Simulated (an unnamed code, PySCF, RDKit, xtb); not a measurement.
# GeCF2: from the formula to a structure

Task: start from the formula GeCF2, draw up candidate structures, narrow them down in stages, and characterise the one that lies lowest at 298.15 K.

Plan: many cheap relaxations first (GFN2-xTB), then density-functional screening, relaxation at B3LYP/6-31G*, vibrations and a final energy. The numbers are computed, not measured.

3 further runs of the same task are left out: 3 set aside as unsound or not needed.

## (1) Possible bonding patterns

All bonding patterns within simple valence rules are listed by program: one Lewis structure each, at most two rings and one unusual centre or charged pair. O–O, O–halogen and N–halogen bonds and N–N–N chains are not drawn. That gives 4 candidates.

| label | SMILES | spin |
| --- | --- | --- |
| c155 | F[C]#[Ge][F] | singlet |
| c208 | [C+]#[Ge-]([F])[F] | singlet |
| c423 | F[C](F)=[Ge] | triplet |
| c680 | F[C](F)=[Ge] | singlet |

Candidates are built by distance geometry, with a force field where one applies, in up to four conformers (letters a to d). 16 starts with atoms placed at random are added, to find patterns that the rules miss.

## (2) Cheap relaxation of all starts

All 20 starts are relaxed the same way. One of them, c957 (atoms placed at random), in full:

Input file start.xyz:

```xyz
4
c957
C      0.240300     1.054040    -0.408270
F     -0.329110     1.246880    -1.428230
F     -0.318230    -0.096210    -0.611020
Ge    -0.016810    -1.653370     0.277410
```

Launch:

```console
$ xtb start.xyz --gfn 2 --opt
```

The program printed (excerpt; [...] marks lines left out):

```text
* xtb version 6.7.1
[...]
          :  # basis functions                  22          :
[...]
          :  # electrons                        22          :
[...]
          :  Hamiltonian                  GFN2-xTB          :
[...]
          :  net charge                          0          :
          :  unpaired electrons                  0          :
[...]
   *** convergence criteria satisfied after 40 iterations ***
[...]
   *** GEOMETRY OPTIMIZATION CONVERGED AFTER 32 ITERATIONS ***
[...]
   *** convergence criteria satisfied after 3 iterations ***
[...]
         ::                     SUMMARY                     ::
         :::::::::::::::::::::::::::::::::::::::::::::::::::::
         :: total energy             -13.374328399272 Eh    ::
         :: gradient norm              0.000556838653 Eh/a0 ::
         :: HOMO-LUMO gap              0.430264159049 eV    ::
         ::.................................................::
         :: SCC energy               -13.383957879954 Eh    ::
         :: -> isotropic ES           -0.012678212873 Eh    ::
         :: -> anisotropic ES          0.000140196295 Eh    ::
         :: -> anisotropic XC         -0.003536534418 Eh    ::
         :: -> dispersion             -0.001903055268 Eh    ::
         :: repulsion energy           0.009629480682 Eh    ::
         :: add. restraining           0.000000000000 Eh    ::
         :: total charge              -0.000000000545 e     ::
         :::::::::::::::::::::::::::::::::::::::::::::::::::::
[...]
        11        1.9995           -0.3032834              -8.2528 (HOMO)
        12        0.0005           -0.2874715              -7.8225 (LUMO)
[...]
     #   Z          covCN         q      C6AA      α(0)
     1   6          1.594    -0.067    34.028     9.510
     2   9          1.335    -0.132    10.543     3.837
     3   9          1.337    -0.130    10.532     3.835
     4  32          1.135     0.329   276.290    35.506
[...]
     #   Z sym  total        # sym  WBO       # sym  WBO       # sym  WBO
 ---------------------------------------------------------------------------
     1   6      2.556 --     4      0.873     3      0.842     2      0.841
     2   9      1.427 --     1      0.841     4      0.555
     3   9      1.428 --     1      0.842     4      0.555
     4  32      1.982 --     1      0.873     3      0.555     2      0.555
 ---------------------------------------------------------------------------
[...]
molecular dipole:
                 x           y           z       tot (Debye)
 q only:       -0.194      -1.276       0.002
   full:       -0.328      -2.160       0.003       5.553
molecular quadrupole (traceless):
[...]
          | TOTAL ENERGY              -13.374328399272 Eh   |
          | GRADIENT NORM               0.000556838653 Eh/α |
          | HOMO-LUMO GAP               0.430264159049 eV   |
           -------------------------------------------------
[...]
```

## (3) What the search left

20 of the 20 relaxations converged; 11 ended on a minimum already found. 

| label | start | SMILES after | spin | energy (kcal/mol) |
| --- | --- | --- | --- | --- |
| c680a | drawn and random | F[C](F)=[Ge] | singlet | 0.0 |
| c155a | drawn | F[C]#[Ge][F] | singlet | 8.3 |
| c885 | random | [F][C][Ge][F] ‡ | singlet | 10.5 |
| c128 | random | [F][C][Ge][F] ‡ | singlet | 10.5 |
| c325 | random | [F]1[C]2[F][Ge]12 ‡ | singlet | 14.9 |
| c435 | random | [F][C]1[F][Ge]1 ‡ | singlet | 15.0 |
| c423a | drawn | [F][C]([F])[Ge] ‡ | triplet | 35.5 |
| c208a | drawn | [C][Ge]([F])[F] ‡ | singlet | 47.0 |
| c491 | random | [C]1[F][Ge][F]1 ‡ | singlet | 62.4 |

‡ marks the bonded skeleton alone, with all bonds drawn single: no Lewis structure was assigned that passes a check against the bond lengths.

GFN2-xTB has no spin polarisation, so it can't rank spin states and is rough for open shells.

## (4) Screening with a density functional

A choice of the minima (the low ones first, few conformers of a pattern, up to a cap) and the lowest that fell apart get a single point at r2SCAN-D4/def2-SVP on the tight-binding geometry, and one at HF/STO-3G for comparison. The lowest singlets are also tried as triplets at the same geometry (label ending in t). Within 40 kcal/mol but not screened, among others: c128. The first, c680a:

Input file input.yaml:

```yaml
crystal:
  periodic: [false, false, false]
  atoms:
    - symbol: C
      position_ang: [-1.655172, 0.562648, 0.723752]
    - symbol: F
      position_ang: [-1.337752, 0.878278, -0.553912]
    - symbol: F
      position_ang: [-1.850141, -0.773643, 0.803573]
    - symbol: Ge
      position_ang: [-1.792745, 1.756861, 2.113980]
basis:
  gaussian:
    orbitals: def2-SVP
hamiltonian:
  xc: r2scan
  dispersion: d4
scf:
  lower_state_search: off
```

Launch:

```console
$ dft run input.yaml --threads 1 --pin off --max-ram 2610MiB --events-out events.jsonl --progress --plain --runs-dir runs
```

The program printed (excerpt; [...] marks lines left out):

```text
Warning: RAYON_NUM_THREADS=1 ignored (pool sized by the plan → 1); use --threads N
Functional definition: r2SCAN
  name "r2SCAN"
[...]
805 factors; their error is unknown
[...]
mean field -62971.06234173 eV, -2314.1438577395 hartree, gradient 2.0e-6 eV, S^2 0.000000; 0 other end points of the search recorded, 0 dependent functions left out
reference -62971.06234776 eV, -2314.1438579613 hartree; 28, 28 occupied and 46, 46 virtual orbitals, 805 factors
Total energy: -62971.07832964 eV, -2314.1444452844 hartree
Checks for a lower state left out: stability, starts, cluster_reference, orbital_swaps, neighbouring_geometries, increment
```

Run time: 1.6 s. Hardware: 1 thread of Arm Neoverse V1, shared host.

Relative energies in kcal/mol, each column from its lowest structure that stays in one piece:

| label | SMILES | spin | GFN2-xTB | HF/STO-3G | r2SCAN-D4/def2-SVP |
| --- | --- | --- | --- | --- | --- |
| c680a | F[C](F)=[Ge] | singlet | 0.0 | 6.6 | 0.0 |
| c423a | [F][C]([F])[Ge] ‡ | triplet | 35.5 | 0.0 | 3.0 |
| c155at | F[C]#[Ge][F] | triplet | – | – | 10.7 |
| c155a | F[C]#[Ge][F] | singlet | 8.3 | 47.1 | 20.1 |
| c885 | [F][C][Ge][F] ‡ | singlet | 10.5 | 43.9 | 29.1 |
| c435 | [F][C]1[F][Ge]1 ‡ | singlet | 15.0 | 60.1 | 43.8 |
| c325 | [F]1[C]2[F][Ge]12 ‡ | singlet | 14.9 | 59.6 | 44.2 |

‡ marks the bonded skeleton alone, with all bonds drawn single: no Lewis structure was assigned that passes a check against the bond lengths.

Measured from c680a, GFN2-xTB misplaces c325 by 29 kcal/mol against r2SCAN-D4/def2-SVP, so minima dropped on its energies alone could hide the lowest isomer.

## (5) Third filter: density-functional geometries

3 candidates are relaxed at B3LYP/6-31G* (chosen among the lowest in one piece, with other spins of them). The first, c680a:

Input file input.yaml:

```yaml
crystal:
  periodic: [false, false, false]
  atoms:
    - {symbol: C, position_ang: [-1.655172, 0.562648, 0.723752]}
    - {symbol: F, position_ang: [-1.337752, 0.878278, -0.553912]}
    - {symbol: F, position_ang: [-1.850141, -0.773643, 0.803573]}
    - {symbol: Ge, position_ang: [-1.792745, 1.756861, 2.113980]}
basis:
  gaussian:
    orbitals: 6-31G_st_-spherical.json
relax:
  f_tol: 0.003
scf:
  lower_state_search: off
hamiltonian:
  xc: {name: B3LYP}
```

The basis set 6-31G* is read from a file made from the Basis Set Exchange's data (not shown).

Launch:

```console
$ dft run input.yaml --threads 1 --pin off --max-ram 2610MiB --events-out events.jsonl --progress --plain --runs-dir runs
```

The program printed (excerpt; [...] marks lines left out):

```text
Warning: RAYON_NUM_THREADS=1 ignored (pool sized by the plan → 1); use --threads N
[...]
Functional definition: B3LYP
  name "B3LYP"
[...]
776 factors; integrals over basis functions are off by at most 3.6e-4 eV
[...]
mean field -62979.56294067 eV, -2314.4562489885 hartree, gradient 2.1e-6 eV, S^2 0.000000; 0 other end points of the search recorded, 0 dependent functions left out
[...]
reference -62979.56310838 eV, -2314.4562551519 hartree; 28, 28 occupied and 46, 46 virtual orbitals, 776 factors
relax step   1: F+E_penalty+E_count = -62979.56294067 eV  Δ(F+E_penalty+E_count) = +0.000e0 eV  max|allowed force component| = 1.233e0 eV/Å  Δτ_max = 0.0000 Å  (14 SCF iters, accepted)
[...]
relax step   6: F+E_penalty+E_count = -62979.58821604 eV  Δ(F+E_penalty+E_count) = -5.539e-5 eV  max|allowed force component| = 9.632e-3 eV/Å  Δτ_max = 0.0012 Å  (15 SCF iters, accepted)
[...]
relax step   7: F+E_penalty+E_count = -62979.58822391 eV  Δ(F+E_penalty+E_count) = -7.870e-6 eV  max|allowed force component| = 4.573e-4 eV/Å  Δτ_max = 0.0008 Å  (14 SCF iters, accepted)
Total energy: -62979.58839174 eV, -2314.4571842980 hartree
Atom 0 at    -1.652679     0.552065     0.708867 Å, force    -0.000026     0.000128     0.000149 eV/Å
Atom 1 at    -1.340118     0.871032    -0.549579 Å, force     0.000095    -0.000055    -0.000457 eV/Å
Atom 2 at    -1.848722    -0.765665     0.799724 Å, force    -0.000018     0.000013     0.000110 eV/Å
Atom 3 at    -1.794291     1.766712     2.128381 Å, force    -0.000051    -0.000085     0.000198 eV/Å
Dipole moment:    -0.013277     0.113746     0.133003 e Å
Checks for a lower state left out: stability, starts, cluster_reference, orbital_swaps, neighbouring_geometries, increment
```

Wall time 14 s (1 thread of Arm Neoverse V1, shared host).

Energy change by step (eV): 0.0000, -0.0191, -0.0191, -0.0252, -0.0252, -0.0253, -0.0253.

After the run. Bond lengths: C1–F2 1.335 Å, C1–F3 1.335 Å, C1–Ge4 1.874 Å. Angles: F2–C1–F3 109.5°, F2–C1–Ge4 125.2°, F3–C1–Ge4 125.2°.

## (6) Ranking at B3LYP/6-31G*

| label | spin | r2SCAN-D4/def2-SVP (kcal/mol) | B3LYP/6-31G*, relaxed (kcal/mol) | time |
| --- | --- | --- | --- | --- |
| c680a | singlet | 0.0 | 0.0 | 14 s |
| c423a | triplet | 3.0 | 5.9 | 28 s |
| c155at | triplet | 10.7 | 7.1 | 30 s |

c680a: Bond lengths: C1–F2 1.335 Å, C1–F3 1.335 Å, C1–Ge4 1.874 Å. Angles: F2–C1–F3 109.5°, F2–C1–Ge4 125.2°, F3–C1–Ge4 125.2°.

c423a: Bond lengths: C1–F2 1.323 Å, C1–F3 1.323 Å, C1–Ge4 1.987 Å. Angles: F2–C1–F3 107.9°, F2–C1–Ge4 126.1°, F3–C1–Ge4 126.1°.

c155at: Bond lengths: C1–F2 1.311 Å, C1–Ge4 2.006 Å, F3–Ge4 1.763 Å. Angles: F2–C1–Ge4 123.7°, C1–Ge4–F3 95.1°.

## (7) Vibrations and thermal terms

The lowest few in one piece go on as finalists. Harmonic vibrations at B3LYP/6-31G* test each finalist and give the zero-point energy and the thermal terms. The first, c680a:

Input file input.yaml:

```yaml
basis:
  gaussian:
    orbitals: 6-31G_st_-spherical.json
crystal:
  periodic: [false, false, false]
  atoms:
    - {symbol: C, position_ang: [-1.652679, 0.552065, 0.708867]}
    - {symbol: F, position_ang: [-1.340118, 0.871032, -0.549579]}
    - {symbol: F, position_ang: [-1.848722, -0.765665, 0.799724]}
    - {symbol: Ge, position_ang: [-1.794291, 1.766712, 2.128381]}
hamiltonian:
  xc: {name: B3LYP}
scf:
  lower_state_search: "off"
phonons: {}
```

The basis set 6-31G* is read from a file made from the Basis Set Exchange's data (not shown).

Launch:

```console
$ dft run input.yaml --threads 1 --pin off --max-ram 2610MiB --events-out events.jsonl --progress --plain --runs-dir runs
```

The program printed (excerpt; [...] marks lines left out):

```text
Warning: RAYON_NUM_THREADS=1 ignored (pool sized by the plan → 1); use --threads N
Functional definition: B3LYP
  name "B3LYP"
[...]
774 factors; integrals over basis functions are off by at most 3.2e-4 eV
[...]
mean field -62979.58821916 eV, -2314.4571779561 hartree, gradient 1.6e-6 eV, S^2 0.000000; 0 other end points of the search recorded, 0 dependent functions left out
[...]
reference -62979.58838698 eV, -2314.4571841233 hartree; 28, 28 occupied and 46, 46 virtual orbitals, 774 factors
[...]
774 factors; integrals over basis functions are off by at most 3.1e-4 eV
mean field -62979.58806149 eV, -2314.4571721617 hartree, gradient 1.4e-6 eV, S^2 0.000000; 0 other end points of the search recorded, 0 dependent functions left out
[...]
reference -62979.58822933 eV, -2314.4571783298 hartree; 28, 28 occupied and 46, 46 virtual orbitals, 774 factors
[...]
774 factors; integrals over basis functions are off by at most 3.2e-4 eV
mean field -62979.58820420 eV, -2314.4571774063 hartree, gradient 2.9e-6 eV, S^2 0.000000; 0 other end points of the search recorded, 0 dependent functions left out
[...]
reference -62979.58837204 eV, -2314.4571835741 hartree; 28, 28 occupied and 46, 46 virtual orbitals, 774 factors
Total energy: -62979.58838698 eV, -2314.4571841233 hartree
Atom 0 at    -1.652679     0.552065     0.708867 Å, force    -0.000013     0.000117     0.000134 eV/Å
Atom 1 at    -1.340118     0.871032    -0.549579 Å, force     0.000089    -0.000055    -0.000449 eV/Å
Atom 2 at    -1.848722    -0.765665     0.799724 Å, force    -0.000022     0.000012     0.000108 eV/Å
Atom 3 at    -1.794291     1.766712     2.128381 Å, force    -0.000054    -0.000074     0.000206 eV/Å
Dipole moment:    -0.013277     0.113746     0.133003 e Å
Vibrations: 167.50 347.27 445.56 640.07 1193.75 1273.28 cm⁻¹, zero-point energy 0.252148 eV
Checks for a lower state left out: stability, starts, cluster_reference, orbital_swaps, neighbouring_geometries, increment
```

Wall time 32 s (1 thread of Arm Neoverse V1, shared host).

## (8) Zero-point energy and free-energy terms

At 298.15 K and 1 atm, ideal gas, rigid rotor and harmonic oscillator:

| label | SMILES | spin | point group | lowest mode (cm⁻¹) | zero-point (kcal/mol) | G − E (kcal/mol) |
| --- | --- | --- | --- | --- | --- | --- |
| c680a | F[C](F)=[Ge] | singlet | C2v | 168 | 5.8 | -11.7 |
| c423a | [F][C]([F])[Ge] ‡ | triplet | C2v | 219 | 5.7 | -12.6 |
| c155at | [F][C][Ge][F] ‡ | triplet | Cs | 143 | 4.4 | -14.6 |

‡ marks the bonded skeleton alone, with all bonds drawn single: no Lewis structure was assigned that passes a check against the bond lengths.

## (9) Last filter: a higher level

Single points at CCSD(T)/def2-TZVPP on the refined geometries decide the order.

c680a, CCSD(T)/def2-TZVPP:

Input file input.yaml:

```yaml
crystal:
  periodic: [false, false, false]
  atoms:
    - symbol: C
      position_ang: [-1.652679, 0.552065, 0.708867]
    - symbol: F
      position_ang: [-1.340118, 0.871032, -0.549579]
    - symbol: F
      position_ang: [-1.848722, -0.765665, 0.799724]
    - symbol: Ge
      position_ang: [-1.794291, 1.766712, 2.128381]
basis:
  gaussian:
    orbitals: def2-TZVPP
correlation:
  method: ccsd_t
  frozen_orbitals: {C: 1, Ge: 9, F: 1}
```

Launch:

```console
$ dft run input.yaml --threads 1 --pin off --max-ram 2610MiB --events-out events.jsonl --progress --plain --runs-dir runs
```

The program printed (excerpt; [...] marks lines left out):

```text
Warning: RAYON_NUM_THREADS=1 ignored (pool sized by the plan → 1); use --threads N
Functional definition: HF
  name "HF"
[...]
956 factors; integrals over basis functions are off by at most 1.0e-3 eV
[...]
mean field -62915.81226134 eV, -2312.1134547350 hartree, gradient 1.2e-6 eV, S^2 0.000000; 1 other end points of the search recorded, 0 dependent functions left out; unrestricted orbitals would lower it
determinant -62915.81226134 eV, -2312.1134547350 hartree, with singles and doubles -62939.70646377 eV, -2312.9915504781 hartree
determinant -62912.53391003 eV, -2311.9929775463 hartree, with singles and doubles -62936.26253090 eV, -2312.8649882798 hartree
12 core orbitals not correlated: weight in the atoms' cores, before any rotation towards them, 1.000 or more for the frozen orbitals, at most 0.000 for the correlated occupied ones
reference -62915.81226134 eV, -2312.1134547350 hartree; 16, 16 occupied and 113, 113 virtual orbitals, 956 factors
second order -23.77438597 eV of doubles, -0.00000000 eV of singles
cycle   1  -23.83980805 eV  change    -2.1e0 eV  update   2.4e-2
[...]
cycle   8  -23.88536453 eV  change   -1.2e-5 eV  update   3.0e-5
perturbative correction -0.97174657 eV, -0.0357110279 hartree
Total energy: -62940.66937245 eV, -2313.0269367195 hartree
```

It took 31 s on 1 thread of Arm Neoverse V1, shared host; peak memory 0.67 GiB.

## (10) c423a at CCSD(T)/def2-TZVPP

Input file input.yaml:

```yaml
crystal:
  periodic: [false, false, false]
  atoms:
    - {symbol: C, position_ang: [-1.670560, 0.540492, 0.688834]}
    - {symbol: F, position_ang: [-1.363344, 0.845903, -0.560912]}
    - {symbol: F, position_ang: [-1.843392, -0.769119, 0.756399]}
    - {symbol: Ge, position_ang: [-1.842061, 1.822044, 2.197437]}
basis:
  gaussian:
    orbitals: def2-TZVPP
correlation:
  method: ccsd_t
  frozen_orbitals: {C: 1, Ge: 9, F: 1}
scf:
  omitted_lower_state_checks: [cluster_reference]
magnetization:
  spin_polarized: true
  initial_magnetization: 2
```

Launch:

```console
$ dft run input.yaml --threads 1 --pin off --max-ram 2610MiB --events-out events.jsonl --progress --plain --runs-dir runs
```

The program printed (excerpt; [...] marks lines left out):

```text
Warning: RAYON_NUM_THREADS=1 ignored (pool sized by the plan → 1); use --threads N
Functional definition: HF
  name "HF"
[...]
956 factors; integrals over basis functions are off by at most 7.1e-4 eV
[...]
mean field -62916.33812729 eV, -2312.1327799522 hartree, gradient 1.7e-6 eV, S^2 2.035929; 3 other end points of the search recorded, 0 dependent functions left out
12 core orbitals not correlated: weight in the atoms' cores, before any rotation towards them, 1.000 or more for the frozen orbitals, at most 0.000 for the correlated occupied ones
reference -62916.33812729 eV, -2312.1327799522 hartree; 17, 15 occupied and 112, 114 virtual orbitals, 956 factors
second order -22.64425429 eV of doubles, -0.00000000 eV of singles
cycle   1  -22.20635596 eV  change    4.4e-1 eV  update   1.2e-1
[...]
cycle  13  -22.97705308 eV  change    2.0e-7 eV  update   5.3e-6
perturbative correction -0.85453921 eV, -0.0314037368 hartree
Total energy: -62940.16971958 eV, -2313.0085748152 hartree
Checks for a lower state left out: cluster_reference
```

Wall time 4.5 min (1 thread of Arm Neoverse V1, shared host); peak memory 2.2 GiB.

For c680a the log finds that unrestricted Hartree-Fock orbitals lie lower, a sign to watch the closed-shell reference there.

## (11) Free energies and the winner

Energies in kcal/mol from c680a; G adds the thermal terms to the CCSD(T)/def2-TZVPP energy. The columns left of the relaxed level are at the tight-binding geometries.

| label | SMILES | spin | r2SCAN-D4/def2-SVP | B3LYP/6-31G* | HF/def2-TZVPP | MP2/def2-TZVPP | CCSD(T)/def2-TZVPP | G | share at equilibrium | T1 |
| --- | --- | --- | --- | --- | --- | --- | --- | --- | --- | --- |
| c680a | F[C](F)=[Ge] | singlet | 0.0 | 0.0 | 0.0 | 0.0 | 0.0 | 0.0 | 100.0 % | 0.015 |
| c155at | [F][C][Ge][F] ‡ | triplet | 10.7 | 7.1 | -19.5 | 11.4 | 8.3 | 5.5 | < 0.1 % | 0.024 |
| c423a | [F][C]([F])[Ge] ‡ | triplet | 3.0 | 5.9 | -12.1 | 13.9 | 11.5 | 10.7 | < 0.1 % | 0.023 |

‡ marks the bonded skeleton alone, with all bonds drawn single: no Lewis structure was assigned that passes a check against the bond lengths.

Lowest found: c680a, `F[C](F)=[Ge]`, a singlet of point group C2v. Bond lengths: C1–F2 1.335 Å, C1–F3 1.335 Å, C1–Ge4 1.874 Å. Angles: F2–C1–F3 109.5°, F2–C1–Ge4 125.2°, F3–C1–Ge4 125.2°.

```xyz
4

C    -1.6527    0.5521    0.7089
F    -1.3401    0.8710   -0.5496
F    -1.8487   -0.7657    0.7997
Ge   -1.7943    1.7667    2.1284
```

## (12) Density, orbitals and dipole (PBE0/def2-TZVPD)

Input file input.yaml:

```yaml
crystal:
  periodic: [false, false, false]
  atoms:
    - {symbol: C, position_ang: [-1.652679, 0.552065, 0.708867]}
    - {symbol: F, position_ang: [-1.340118, 0.871032, -0.549579]}
    - {symbol: F, position_ang: [-1.848722, -0.765665, 0.799724]}
    - {symbol: Ge, position_ang: [-1.794291, 1.766712, 2.128381]}
basis:
  gaussian: {orbitals: def2-TZVPD}
hamiltonian: {xc: pbe0}
output: {forces: true, orbitals: {seedname: orbitals}}
```

Launch:

```console
$ dft run input.yaml --threads 1 --pin off --max-ram 2610MiB --events-out events.jsonl --progress --plain --runs-dir runs
```

The program printed (excerpt; [...] marks lines left out):

```text
Warning: RAYON_NUM_THREADS=1 ignored (pool sized by the plan → 1); use --threads N
Functional definition: PBE0
  name "PBE0"
[...]
994 factors; their error is unknown
[...]
mean field -62975.66662955 eV, -2314.3130621961 hartree, gradient 1.3e-5 eV, S^2 0.000000; 0 other end points of the search recorded, 0 dependent functions left out
[...]
reference -62975.66666271 eV, -2314.3130634145 hartree; 28, 28 occupied and 143, 143 virtual orbitals, 994 factors
Total energy: -62975.66666271 eV, -2314.3130634145 hartree
Atom 0 at    -1.652679     0.552065     0.708867 Å, force     0.002144    -0.018270    -0.021416 eV/Å
Atom 1 at    -1.340118     0.871032    -0.549579 Å, force    -0.110717    -0.184482     0.401093 eV/Å
Atom 2 at    -1.848722    -0.765665     0.799724 Å, force     0.081585     0.434813    -0.108787 eV/Å
Atom 3 at    -1.794291     1.766712     2.128381 Å, force     0.026988    -0.232062    -0.270890 eV/Å
Dipole moment:    -0.024903     0.213477     0.249549 e Å
```

Run time: 6.9 s. Hardware: 1 thread of Arm Neoverse V1, shared host.

(Part 1 of 2 ends here.)
